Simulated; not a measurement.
# MgHgF3: what a guessed cell relaxes into

Where does this trial cell of MgHgF3 go when cell and atoms are let free?

Method: DFT PBE, scalar-relativistic, plane waves, PAW.

2 further runs of the same task are left out: 1 that didn't finish, 1 set aside as unsound or not needed.

**1. The system as given**

The structure is cubic, space group Pm-3m (No. 221). The conventional cell has a = 3.998 Å, b = 3.998 Å, c = 3.998 Å, α = 90.00°, β = 90.00°, γ = 90.00°. Mg (site symmetry m-3m) is surrounded by 12 F at 2.83 Å. Around Hg (site symmetry m-3m) lie 6 F at 2.00 Å. Around F (site symmetry 4/mmm) lie 2 Hg at 2.00 Å and 4 Mg at 2.83 Å.

Structure file:

```cif
data_structure
_symmetry_space_group_name_H-M 'Pm-3m'
_symmetry_Int_Tables_number 221
_cell_length_a 3.9978
_cell_length_b 3.9978
_cell_length_c 3.9978
_cell_angle_alpha 90.000
_cell_angle_beta 90.000
_cell_angle_gamma 90.000
_cell_volume 63.89
loop_
_atom_site_label
_atom_site_type_symbol
_atom_site_symmetry_multiplicity
_atom_site_Wyckoff_symbol
_atom_site_fract_x
_atom_site_fract_y
_atom_site_fract_z
_atom_site_occupancy
Mg1 Mg 1 b 0.50000 0.50000 0.50000 1
Hg1 Hg 1 a 0.00000 0.00000 0.00000 1
F1 F 3 d 0.00000 0.00000 0.50000 1
```

A structure generator made this guess: species swapped into a database cell of CsIO3 (Pm-3m, No. 221), with Hg on the Cs sites, Mg on the I sites and F on the O sites. Lengths come from tabulated atomic sizes and are only a guess.

**2. Probe: one point on a coarse mesh**

File input.yaml:

```yaml
crystal:
  lattice:
    - [3.99776805, 0.0, 0.0]
    - [0.0, 3.99776805, 0.0]
    - [0.0, 0.0, 3.99776805]
  atoms:
    - { symbol: Mg, position: [0.5, 0.5, 0.5] }
    - { symbol: Hg, position: [0.0, 0.0, 0.0] }
    - { symbol: F, position: [0.0, 0.0, 0.5] }
    - { symbol: F, position: [0.5, 0.0, 0.0] }
    - { symbol: F, position: [0.0, 0.5, 0.0] }
basis:
  ecutwfc: 420
kpoints:
  mp_grid: { grid: [4, 4, 4] }
hamiltonian:
  xc: pbe
scf:
  occupations: { method: gaussian, width: 0.1 }
  lower_state_search: "off"
output:
  forces: true
  stress: true
  eigenvalues: true
```

Command:

```
$ dft run input.yaml --threads 1 --pin off --max-ram 2048MiB --backend cpu --events-out ev --progress --plain --runs-dir out
```

The program printed (excerpt; [...] marks lines left out):

```text
Warning: RAYON_NUM_THREADS=1 ignored (pool sized by the plan → 1); use --threads N
[...]
Pseudopotentials: kind: paw
Pseudopotential: Mg, paw, valence charge 10, recommended cutoff 420 eV (normal), Mg.paw
Pseudopotential: Hg, paw, valence charge 20, recommended cutoff 420 eV (normal), Hg.paw
Pseudopotential: F, paw, valence charge 7, recommended cutoff 420 eV (normal), F.paw
Functional definition: PBE
[...]
Crystal: 5 atoms, lattice volume = 63.893 Å³
Basis set: ecut = 420 eV, 1237 PW (Γ), exchange–correlation on 54×54×54 points (8 copies of the dense FFT grid, shifted against one another)
Bands: 31, of which v1, the nominal top of the filled ones, is band 26 counted from 1 (25 counted from 0)
Symmetry: 48 space group operations
Space group: Pm-3m (ITA 221), of the structure as read, at distance tolerance 4.0e-5 Å
k-points: 10 of 64
[...]
SCF iter   1: F=—  HF=-18156.897991 eV  |F-HF|=—  |Δ(HF+E_count)|=         —  Δρ=9.82e-3  dr2=5.41e-2  ethr=1.77e-3  ⟨swp⟩=6.0  Hψ=1242  notcnv=0
[...]
SCF iter   7: F=-18156.887662 eV  HF=-18156.887662 eV  |F-HF|=1.52e-9  |Δ(HF+E_count)|=   4.49e-7  Δρ=6.57e-6  dr2=2.51e-8  ethr=1.96e-10  ⟨swp⟩=5.1  Hψ=1233  notcnv=0
[...]
SCF converged after 7 iterations
Free energy (F): -18156.887662 eV
[...]
E sigma→0 (E₀):  -18156.885465 eV
Entropy (-TS):   -0.004394 eV (-0.879 meV/atom)
Fermi energy:    11.567790 eV
[...]
--- Forces (eV/Å), atoms counted from 1 ---
  atom   1  Mg     0.00000000     0.00000000     0.00000000
  atom   2  Hg    -0.00000000     0.00000000    -0.00000000
  atom   3  F      0.00000000     0.00000000    -0.00000000
  atom   4  F      0.00000000    -0.00000000     0.00000000
  atom   5  F      0.00000000     0.00000000    -0.00000000
[...]
--- Stress (GPa, compression-positive) ---
       56.981121      -0.000000       0.000000
       -0.000000      56.981121       0.000000
        0.000000       0.000000      56.981121
  P = ⅓ Tr σ = 56.9811 GPa (569.811 kbar)
--- Band table (eV; the first three rows and the last of 10) ---
[...]
```

Wall time 1.5 s (1 thread of Arm Neoverse V1, shared host); peak memory 0.29 GiB.

Read-out: pressure 57.0 GPa, largest force 0.00 eV/Å, gap on this mesh none (metal). A cheap, loose relaxation comes first.

**3. Coarse relaxation**

input.yaml: that of step 2 with these lines changed.

```diff
@@ -24 +24,6 @@
   eigenvalues: true
+relax:
+  adjacent_minimum: "off"
+  f_tol: 0.04
+  max_steps: 70
+  cell: { stress_tol: 0.4 }
```

Command:

```
$ dft run input.yaml --threads 1 --pin off --max-ram 2048MiB --backend cpu --events-out ev --progress --plain --runs-dir out
```

The program printed:

```text
Warning: RAYON_NUM_THREADS=1 ignored (pool sized by the plan → 1); use --threads N
Engine: dft, aarch64-unknown-linux-gnu
Pseudopotentials: kind: paw
Pseudopotential: Mg, paw, valence charge 10, recommended cutoff 420 eV (normal), Mg.paw
Pseudopotential: Hg, paw, valence charge 20, recommended cutoff 420 eV (normal), Hg.paw
Pseudopotential: F, paw, valence charge 7, recommended cutoff 420 eV (normal), F.paw
Functional definition: PBE
  parameter kappa = 0.804
  parameter beta = 0.06672455060314922
  exchange = pbe_x(kappa = kappa, mu = beta*pi^2/3)
  correlation = pbe_c(beta = beta)
Crystal: 5 atoms, lattice volume = 63.893 Å³
Basis set: ecut = 420 eV, 1237 PW (Γ), exchange–correlation on 54×54×54 points (8 copies of the dense FFT grid, shifted against one another)
Bands: 31, of which v1, the nominal top of the filled ones, is band 26 counted from 1 (25 counted from 0)
Symmetry: 48 space group operations
Space group: Pm-3m (ITA 221), of the structure as read, at distance tolerance 4.0e-5 Å
k-points: 10 of 64
Non-local potential: Mg, projectors of the file, l = 0: 3, l = 1: 2, l = 2: 1
Non-local potential: Hg, projectors of the file, l = 0: 3, l = 1: 2, l = 2: 2, l = 3: 1
Non-local potential: F, projectors of the file, l = 0: 2, l = 1: 2, l = 2: 1
PAW form: soft (Blöchl's): semilocal exchange-correlation on the pseudo side does not see the compensation charge
PAW one-centre angular grid: Mg, 110 points (default); XC on 64 Gauss nodes
PAW one-centre angular grid: Hg, 590 points (default); XC on 64 Gauss nodes
PAW one-centre angular grid: F, 110 points (default); XC on 64 Gauss nodes
Initial density: superposition of atomic densities (neutral atoms: chi_scale 0, normalization atom), corrected by the library's trained network
Initial wavefunctions: pseudopotential atomic-orbital guess
Functional: x = pbe(κ = 0.804, μ = 0.2195149727645171), c = pbe(β = 0.06672455060314922)
SCF iter   1: F=—  HF=-18156.897991 eV  |F-HF|=—  |Δ(HF+E_count)|=         —  Δρ=9.82e-3  dr2=5.41e-2  ethr=1.77e-3  ⟨swp⟩=6.0  Hψ=1242  notcnv=0
preconditioner: auto → Resta (q_TF=auto, 2.628 Å⁻¹)  ε∞=4.4  [insulator: Δε(μ)=0.175 eV  Ē_g=14.885 eV  σ=0.100 eV  W_gap=0.78  n_scr=18 (ndim 8)  ℏωp=27.5 eV  f_vac=0.007  D(μ)=1.00/eV (n_scr^D=6)  ε∞_Penn≈4.4]
SCF iter   2: F=—  HF=-18156.890087 eV  |F-HF|=—  |Δ(HF+E_count)|=   7.90e-3  Δρ=4.28e-3  dr2=1.45e-2  ethr=1.06e-4  ⟨swp⟩=2.0  Hψ=582  notcnv=0  defer=6
SCF iter   3: F=—  HF=-18156.886769 eV  |F-HF|=—  |Δ(HF+E_count)|=   3.32e-3  Δρ=2.04e-3  dr2=4.67e-3  ethr=2.84e-5  ⟨swp⟩=2.3  Hψ=471  notcnv=0  defer=6
SCF iter   4: F=—  HF=-18156.885082 eV  |F-HF|=—  |Δ(HF+E_count)|=   1.69e-3  Δρ=5.09e-4  dr2=1.94e-4  ethr=9.16e-6  ⟨swp⟩=2.3  Hψ=431  notcnv=0  defer=6
SCF iter   5: F=—  HF=-18156.885052 eV  |F-HF|=—  |Δ(HF+E_count)|=   2.93e-5  Δρ=9.26e-5  dr2=4.76e-6  ethr=3.80e-7  ⟨swp⟩=2.5  Hψ=534  notcnv=0  defer=6
SCF iter   6: F=—  HF=-18156.887662 eV  |F-HF|=—  |Δ(HF+E_count)|=   2.61e-3  Δρ=4.64e-5  dr2=5.32e-7  ethr=9.33e-9  ⟨swp⟩=2.1  Hψ=537  notcnv=0  defer=6
SCF iter   7: F=-18156.887662 eV  HF=-18156.887662 eV  |F-HF|=1.54e-9  |Δ(HF+E_count)|=   4.49e-7  Δρ=6.57e-6  dr2=2.51e-8  ethr=1.96e-10  ⟨swp⟩=8.3  Hψ=1333  notcnv=0
SCF 1 converged in 7 iterations: F = -18156.887662 eV  dr2 = 2.51e-8
relax step   1: F+E_penalty+E_count = -18156.88766248 eV  Δ(F+E_penalty+E_count) = +0.000e0 eV  max|allowed force component| = 3.771e-29 eV/Å  Δτ_max = 0.0000 Å  P = +56.981 GPa  Ω = 63.893 Å³  (7 SCF iters, dr2 threshold 1.00e-7 eV, accepted)
Crystal: 5 atoms, lattice volume = 73.700 Å³
Basis set: ecut = 420 eV, 1419 PW (Γ), exchange–correlation on 54×54×54 points (8 copies of the dense FFT grid, shifted against one another)
Initial density: handed on by an earlier stage of this run
Initial wavefunctions: those handed on with the density
iter 1 solved again at ethr=4.61e-4 eV; its pass at ethr=3.10e-3 eV (dr2=2.35e-1 eV) is discarded
SCF iter   1: F=—  HF=-18159.333700 eV  |F-HF|=—  |Δ(HF+E_count)|=         —  Δρ=1.53e-2  dr2=2.35e-1  ethr=4.61e-4  ⟨swp⟩=1.0  Hψ=1697  notcnv=0
preconditioner: auto → LDOS  [insulator: Δε(μ)=0.302 eV  Ē_g=13.705 eV  σ=0.100 eV  W_gap=0.79  n_scr=18 (ndim 8)  ℏωp=25.6 eV  f_vac=0.030  D(μ)=1.39/eV (n_scr^D=6)  ε∞_Penn≈4.5  β→1.0]
SCF iter   2: F=—  HF=-18159.340960 eV  |F-HF|=—  |Δ(HF+E_count)|=   7.26e-3  Δρ=1.86e-2  dr2=2.80e-1  ethr=4.61e-4  ⟨swp⟩=2.7  Hψ=615  notcnv=0
SCF iter   3: F=—  HF=-18159.237159 eV  |F-HF|=—  |Δ(HF+E_count)|=   1.04e-1  Δρ=2.93e-3  dr2=9.82e-3  ethr=4.61e-4  ⟨swp⟩=2.1  Hψ=657  notcnv=0  defer=7
SCF iter   4: F=—  HF=-18159.235082 eV  |F-HF|=—  |Δ(HF+E_count)|=   2.08e-3  Δρ=1.03e-3  dr2=1.24e-3  ethr=1.92e-5  ⟨swp⟩=2.0  Hψ=427  notcnv=0  defer=8
SCF iter   5: F=—  HF=-18159.234979 eV  |F-HF|=—  |Δ(HF+E_count)|=   1.04e-4  Δρ=5.82e-4  dr2=1.55e-4  ethr=2.42e-6  ⟨swp⟩=2.0  Hψ=488  notcnv=0  defer=8
SCF iter   6: F=—  HF=-18159.238217 eV  |F-HF|=—  |Δ(HF+E_count)|=   3.24e-3  Δρ=7.07e-5  dr2=1.50e-6  ethr=3.04e-7  ⟨swp⟩=2.0  Hψ=470  notcnv=0  defer=8
SCF iter   7: F=-18159.238220 eV  HF=-18159.238220 eV  |F-HF|=1.25e-8  |Δ(HF+E_count)|=   2.72e-6  Δρ=1.09e-5  dr2=5.70e-8  ethr=9.80e-10  ⟨swp⟩=8.6  Hψ=1350  notcnv=0
SCF 2 converged in 7 iterations: F = -18159.238220 eV  dr2 = 5.70e-8
relax step   2: F+E_penalty+E_count = -18159.23821961 eV  Δ(F+E_penalty+E_count) = -2.351e0 eV  max|allowed force component| = 9.845e-29 eV/Å  Δτ_max = 0.0000 Å  P = +23.996 GPa  Ω = 73.700 Å³  energy of the carried Pulay correction = -2.908e-2 eV  (7 SCF iters, dr2 threshold 5.00e-7 eV, accepted)
Crystal: 5 atoms, lattice volume = 82.928 Å³
Basis set: ecut = 420 eV, 1647 PW (Γ), exchange–correlation on 54×54×54 points (8 copies of the dense FFT grid, shifted against one another)
iter 1 solved again at ethr=3.47e-4 eV; its pass at ethr=3.10e-3 eV (dr2=1.77e-1 eV) is discarded
SCF iter   1: F=—  HF=-18160.084943 eV  |F-HF|=—  |Δ(HF+E_count)|=         —  Δρ=1.21e-2  dr2=1.71e-1  ethr=3.47e-4  ⟨swp⟩=1.4  Hψ=1507  notcnv=0
preconditioner: auto → LDOS  [insulator: Δε(μ)=0.285 eV  Ē_g=12.973 eV  σ=0.100 eV  W_gap=0.84  n_scr=26 (ndim 8)  ℏωp=24.1 eV  f_vac=0.062  D(μ)=1.39/eV (n_scr^D=6)  ε∞_Penn≈4.5  β→1.0]
SCF iter   2: F=—  HF=-18160.089364 eV  |F-HF|=—  |Δ(HF+E_count)|=   4.42e-3  Δρ=1.46e-2  dr2=2.01e-1  ethr=3.35e-4  ⟨swp⟩=2.4  Hψ=604  notcnv=0
SCF iter   3: F=—  HF=-18160.017679 eV  |F-HF|=—  |Δ(HF+E_count)|=   7.17e-2  Δρ=2.41e-3  dr2=8.00e-3  ethr=3.35e-4  ⟨swp⟩=2.0  Hψ=647  notcnv=0  defer=6
SCF iter   4: F=—  HF=-18160.015816 eV  |F-HF|=—  |Δ(HF+E_count)|=   1.86e-3  Δρ=7.87e-4  dr2=9.14e-4  ethr=1.57e-5  ⟨swp⟩=1.9  Hψ=359  notcnv=0  defer=6
SCF iter   5: F=—  HF=-18160.015777 eV  |F-HF|=—  |Δ(HF+E_count)|=   3.89e-5  Δρ=4.74e-4  dr2=1.17e-4  ethr=1.79e-6  ⟨swp⟩=2.0  Hψ=524  notcnv=0  defer=6
SCF iter   6: F=—  HF=-18160.019218 eV  |F-HF|=—  |Δ(HF+E_count)|=   3.44e-3  Δρ=7.85e-5  dr2=2.72e-6  ethr=2.30e-7  ⟨swp⟩=2.0  Hψ=477  notcnv=0  defer=6
SCF iter   7: F=-18160.019221 eV  HF=-18160.019221 eV  |F-HF|=8.19e-8  |Δ(HF+E_count)|=   2.62e-6  Δρ=1.28e-5  dr2=1.01e-7  ethr=9.80e-10  ⟨swp⟩=8.4  Hψ=1399  notcnv=0
SCF 3 converged in 7 iterations: F = -18160.019221 eV  dr2 = 1.01e-7
relax step   3: F+E_penalty+E_count = -18160.01922102 eV  Δ(F+E_penalty+E_count) = -7.810e-1 eV  max|allowed force component| = 1.027e-29 eV/Å  Δτ_max = 0.0000 Å  P = +5.207 GPa  Ω = 82.928 Å³  energy of the carried Pulay correction = -5.292e-2 eV  (7 SCF iters, dr2 threshold 5.00e-7 eV, accepted)
[... from here on, the SCF cycles and remarks between the steps are left out ...]
relax step   4: F+E_penalty+E_count = -18160.05757659 eV  Δ(F+E_penalty+E_count) = -3.836e-2 eV  max|allowed force component| = 7.031e-29 eV/Å  Δτ_max = 0.0000 Å  P = -1.378 GPa  Ω = 87.117 Å³  energy of the carried Pulay correction = -6.280e-2 eV  (7 SCF iters, dr2 threshold 5.00e-7 eV, accepted)
relax step   5: F+E_penalty+E_count = -18160.06365276 eV  Δ(F+E_penalty+E_count) = -6.076e-3 eV  max|allowed force component| = 8.178e-30 eV/Å  Δτ_max = 0.0000 Å  P = -0.014 GPa  Ω = 86.206 Å³  energy of the carried Pulay correction = -6.070e-2 eV  (6 SCF iters, dr2 threshold 5.00e-7 eV, accepted)
relax step   6: F+E_penalty+E_count = -18160.47945227 eV  Δ(F+E_penalty+E_count) = -4.158e-1 eV  max|allowed force component| = 6.127e-30 eV/Å  Δτ_max = 0.0000 Å  P = +6.639 GPa  Ω = 86.206 Å³  stress off target by 6.64e0 GPa  SCF on the basis re-selected at this cell (its energy is not comparable with the rows above)  (8 SCF iters)
relax step   7: F+E_penalty+E_count = -18160.59108585 eV  Δ(F+E_penalty+E_count) = -1.116e-1 eV  max|allowed force component| = 1.816e-29 eV/Å  Δτ_max = 0.0000 Å  P = +2.650 GPa  Ω = 90.668 Å³  energy of the carried Pulay correction = -1.529e-2 eV  (7 SCF iters, dr2 threshold 5.00e-7 eV, accepted)
relax step   8: F+E_penalty+E_count = -18160.60480502 eV  Δ(F+E_penalty+E_count) = -1.372e-2 eV  max|allowed force component| = 6.534e-29 eV/Å  Δτ_max = 0.0000 Å  P = +0.350 GPa  Ω = 93.897 Å³  energy of the carried Pulay correction = -3.107e-2 eV  (6 SCF iters, dr2 threshold 5.00e-7 eV, accepted)
relax step   9: F+E_penalty+E_count = -18160.63946561 eV  Δ(F+E_penalty+E_count) = -3.466e-2 eV  max|allowed force component| = 9.377e-29 eV/Å  Δτ_max = 0.0000 Å  P = +0.514 GPa  Ω = 93.897 Å³  stress off target by 5.14e-1 GPa  SCF on the basis re-selected at this cell (its energy is not comparable with the rows above)  (7 SCF iters)
relax step  10: F+E_penalty+E_count = -18160.63884673 eV  Δ(F+E_penalty+E_count) = +6.189e-4 eV  max|allowed force component| = 1.619e-29 eV/Å  Δτ_max = 0.0000 Å  P = +0.048 GPa  Ω = 94.648 Å³  energy of the carried Pulay correction = -1.928e-3 eV  (5 SCF iters, dr2 threshold 5.00e-7 eV, accepted)
iter 1 solved again at ethr=1.61e-7 eV; its pass at ethr=3.10e-3 eV (dr2=8.20e-5 eV) is discarded
SCF iter   1: F=—  HF=-18160.640796 eV  |F-HF|=—  |Δ(HF+E_count)|=         —  Δρ=6.84e-5  dr2=9.56e-7  ethr=1.61e-7  ⟨swp⟩=3.0  Hψ=2043  notcnv=0
preconditioner: auto → LDOS  [insulator: Δε(μ)=0.232 eV  Ē_g=12.141 eV  σ=0.100 eV  W_gap=0.84  n_scr=26 (ndim 8)  ℏωp=22.6 eV  f_vac=0.096  D(μ)=1.52/eV (n_scr^D=6)  ε∞_Penn≈4.5  β→1.0]
SCF iter   2: F=—  HF=-18160.640652 eV  |F-HF|=—  |Δ(HF+E_count)|=   1.44e-4  Δρ=4.85e-5  dr2=1.42e-6  ethr=1.87e-9  ⟨swp⟩=2.1  Hψ=567  notcnv=0
SCF iter   3: F=—  HF=-18160.640652 eV  |F-HF|=—  |Δ(HF+E_count)|=   3.07e-7  Δρ=1.41e-5  dr2=1.89e-7  ethr=1.87e-9  ⟨swp⟩=2.0  Hψ=548  notcnv=0
SCF iter   4: F=-18160.640652 eV  HF=-18160.640652 eV  |F-HF|=3.66e-9  |Δ(HF+E_count)|=   3.09e-8  Δρ=2.45e-6  dr2=2.88e-9  ethr=6.27e-12  ⟨swp⟩=3.8  Hψ=1339  notcnv=0
SCF 11 converged in 4 iterations: F = -18160.640652 eV  dr2 = 2.88e-9
relax step  11: F+E_penalty+E_count = -18160.64065202 eV  Δ(F+E_penalty+E_count) = -1.805e-3 eV  max|allowed force component| = 5.778e-30 eV/Å  Δτ_max = 0.0000 Å  P = +0.056 GPa  Ω = 94.648 Å³  stress off target by 5.59e-2 GPa  SCF on the basis re-selected at this cell (its energy is not comparable with the rows above)  (4 SCF iters)
basis re-selected at this cell: Δ(F+E_penalty+E_count) = -1.805e-3 eV, ΔP = +0.007 GPa vs the last step (what re-selecting the basis moved, of the pressure what is left beyond the Pulay correction that the steps carried, after the strain that the cell walked since its last selection, with what the two solves' SCF thresholds leave and, on support functions, any second-order correction that the steps lacked; it is no measure of the basis error at this ecutwfc). This SCF's stress stands 5.59e-2 GPa from its target on what of the cell is left free (relax.cell.stress_tol is 4.00e-1 GPa) and its largest allowed force component is 5.78e-30 eV/Å (relax.f_tol is 4.00e-2 eV/Å): within both
SCF converged after 4 iterations
Free energy (F): -18160.640652 eV
Harris-Foulkes:  -18160.640652 eV  (|F-HF|=3.66e-9)
Internal energy: -18160.633030 eV  (E = F + TS)
E sigma→0 (E₀):  -18160.636841 eV
Entropy (-TS):   -0.007622 eV (-1.524 meV/atom)
Fermi energy:    5.615390 eV
--- Per-component energies (eV) ---
  E_band       = -1026.474755
  E_kinetic    = 1292.006754
  E_local      = -7219.132577  (includes V_loc(G=0)·N_el)
  E_nonlocal   = 393.198865
  E_hartree    = 2889.055626
  E_xc         = -484.248772
  E_vxc        = -600.405232  (∫ρ·V_xc dr)
  E_paw        = -10840.141691  (= ΣΔE_a)
  E_vpaw       = -670.260256  (= ΣTr[D̂ρ^β])
  E_aug_tail   = 0.007243  (compensation charges beyond the density's cutoff)
  E_ewald      = -4191.378480
  E_smearing   = -0.007622  (= −TS)
  E_closure    = -0.000000  (closes the sum)
  Σ components = -18160.640652   (vs F -18160.640652, Δ=0.00e0)
--- Forces (eV/Å), atoms counted from 1 ---
  atom   1  Mg     0.00000000    -0.00000000    -0.00000000
  atom   2  Hg    -0.00000000     0.00000000     0.00000000
  atom   3  F     -0.00000000     0.00000000    -0.00000000
  atom   4  F      0.00000000    -0.00000000     0.00000000
  atom   5  F     -0.00000000    -0.00000000     0.00000000
  max |Σ_I F_I| component: 1.09e-29 eV/Å
--- Stress (GPa, compression-positive) ---
        0.055876       0.000000      -0.000000
        0.000000       0.055876      -0.000000
       -0.000000      -0.000000       0.055876
  P = ⅓ Tr σ = 0.0559 GPa (0.559 kbar)
--- Band table (eV; the first three rows and the last of 10) ---
  k-point 0: bands = ["-108.1827", "-72.7099", "-56.7255", "-56.7255", "-56.7255", "-39.4669", "-39.4669", "-39.4669", "-17.7228", "-17.4787", "-17.4787", "-0.3166", "-0.3166", "-0.3166", "-0.1435", "-0.1435", "-0.1435", "0.1888", "0.1888", "1.2709", "1.2709", "1.2709", "1.3155", "1.3155", "1.3155", "3.1625", "6.5177", "10.9637", "10.9637", "10.9637", "12.1573"]
  k-point 1: bands = ["-108.1827", "-72.7099", "-56.7256", "-56.7255", "-56.7255", "-39.4670", "-39.4669", "-39.4669", "-17.6823", "-17.4800", "-17.4778", "-1.5912", "-0.6012", "-0.6012", "-0.3141", "-0.0158", "-0.0158", "0.1901", "0.6301", "1.2642", "1.2964", "1.2964", "1.5370", "1.5370", "1.6021", "4.2139", "6.8348", "9.6400", "10.9914", "10.9914", "12.5464"]
  k-point 2: bands = ["-108.1827", "-72.7099", "-56.7257", "-56.7255", "-56.7255", "-39.4670", "-39.4669", "-39.4669", "-17.6397", "-17.4829", "-17.4768", "-2.2927", "-0.7741", "-0.7741", "-0.3116", "0.0250", "0.0250", "0.1914", "0.4800", "1.2136", "1.3049", "1.3049", "1.7522", "1.7522", "1.9054", "5.4576", "6.5393", "9.5545", "11.0333", "11.0333", "12.9982"]
  k-point 9: bands = ["-108.1827", "-72.7099", "-56.7257", "-56.7257", "-56.7257", "-39.4670", "-39.4670", "-39.4670", "-17.4776", "-17.4776", "-17.4776", "-2.3173", "-2.3173", "-2.1456", "-1.2566", "-1.2566", "-1.2566", "1.6628", "1.6628", "1.6628", "1.6871", "1.6871", "1.6871", "3.9549", "3.9549", "5.7027", "9.5828", "9.7709", "9.7709", "9.7709", "10.9466"]
--- Relaxed structure (8 steps of the walk, 8 accepted, 3 SCFs on fresh bases) ---
  F+E_penalty+E_count = -18160.64065202 eV   max|allowed force component| = 5.778e-30 eV/Å   (the final SCF, on the basis selected at the relaxed cell)
  cell:  # Å, volume = 94.6479 Å³
    - [4.557258968330364, -1.2187525429325475e-33, 2.3753135980775907e-33]
    - [5.787820718288724e-34, 4.557258968330364, -2.5679065925163143e-34]
    - [-3.7234645591486564e-33, -2.5679065925163143e-34, 4.557258968330364]
  atoms:
    - { symbol: Mg, position: [0.5, 0.5, 0.5] }
    - { symbol: Hg, position: [2.6345774100968967e-37, 5.018242624842962e-38, -3.5052009750924174e-47] }
    - { symbol: F, position: [9.534661095010941e-37, -8.750560674946189e-37, 0.5] }
    - { symbol: F, position: [0.5, 1.2859246876363035e-37, 3.1364016760131624e-37] }
    - { symbol: F, position: [7.0255397558980015e-37, 0.5, 6.272803347470972e-38] }
```

Wall time 20 s (1 thread of Arm Neoverse V1, shared host); peak memory 0.34 GiB.

Step by step:

```csv
step,E - E(step 1) (eV/cell),largest force component (eV/Å),pressure (GPa),volume (Å³)
1,0.0000,0.0000,56.98,63.89
2,-2.3506,0.0000,24.00,73.70
3,-3.1316,0.0000,5.21,82.93
4,-3.1699,0.0000,-1.38,87.12
5,-3.1760,0.0000,-0.01,86.21
6,-3.5918,0.0000,6.64,86.21
7,-3.7034,0.0000,2.65,90.67
8,-3.7171,0.0000,0.35,93.90
9,-3.7518,0.0000,0.51,93.90
10,-3.7512,0.0000,0.05,94.65
11,-3.7530,0.0000,0.06,94.65
```

Step 1 is the start. Steps 6, 9, 11 each repeat the geometry before them on a plane-wave basis chosen anew, so the energy can jump there without any move.

|  | before | after | change |
| --- | --- | --- | --- |
| a (Å) | 3.998 | 4.557 | +14.0 % |
| b (Å) | 3.998 | 4.557 | +14.0 % |
| c (Å) | 3.998 | 4.557 | +14.0 % |
| volume (Å³/atom) | 12.78 | 18.93 | +48.1 % |
| shortest distance (Å) | 1.999 | 2.279 | +14.0 % |
| space group (0.01 Å) | Pm-3m | Pm-3m | same |

The run keeps the 48 symmetry operations of the start, so it could not have lowered the symmetry.

(Part 1 of 2 ends here.)
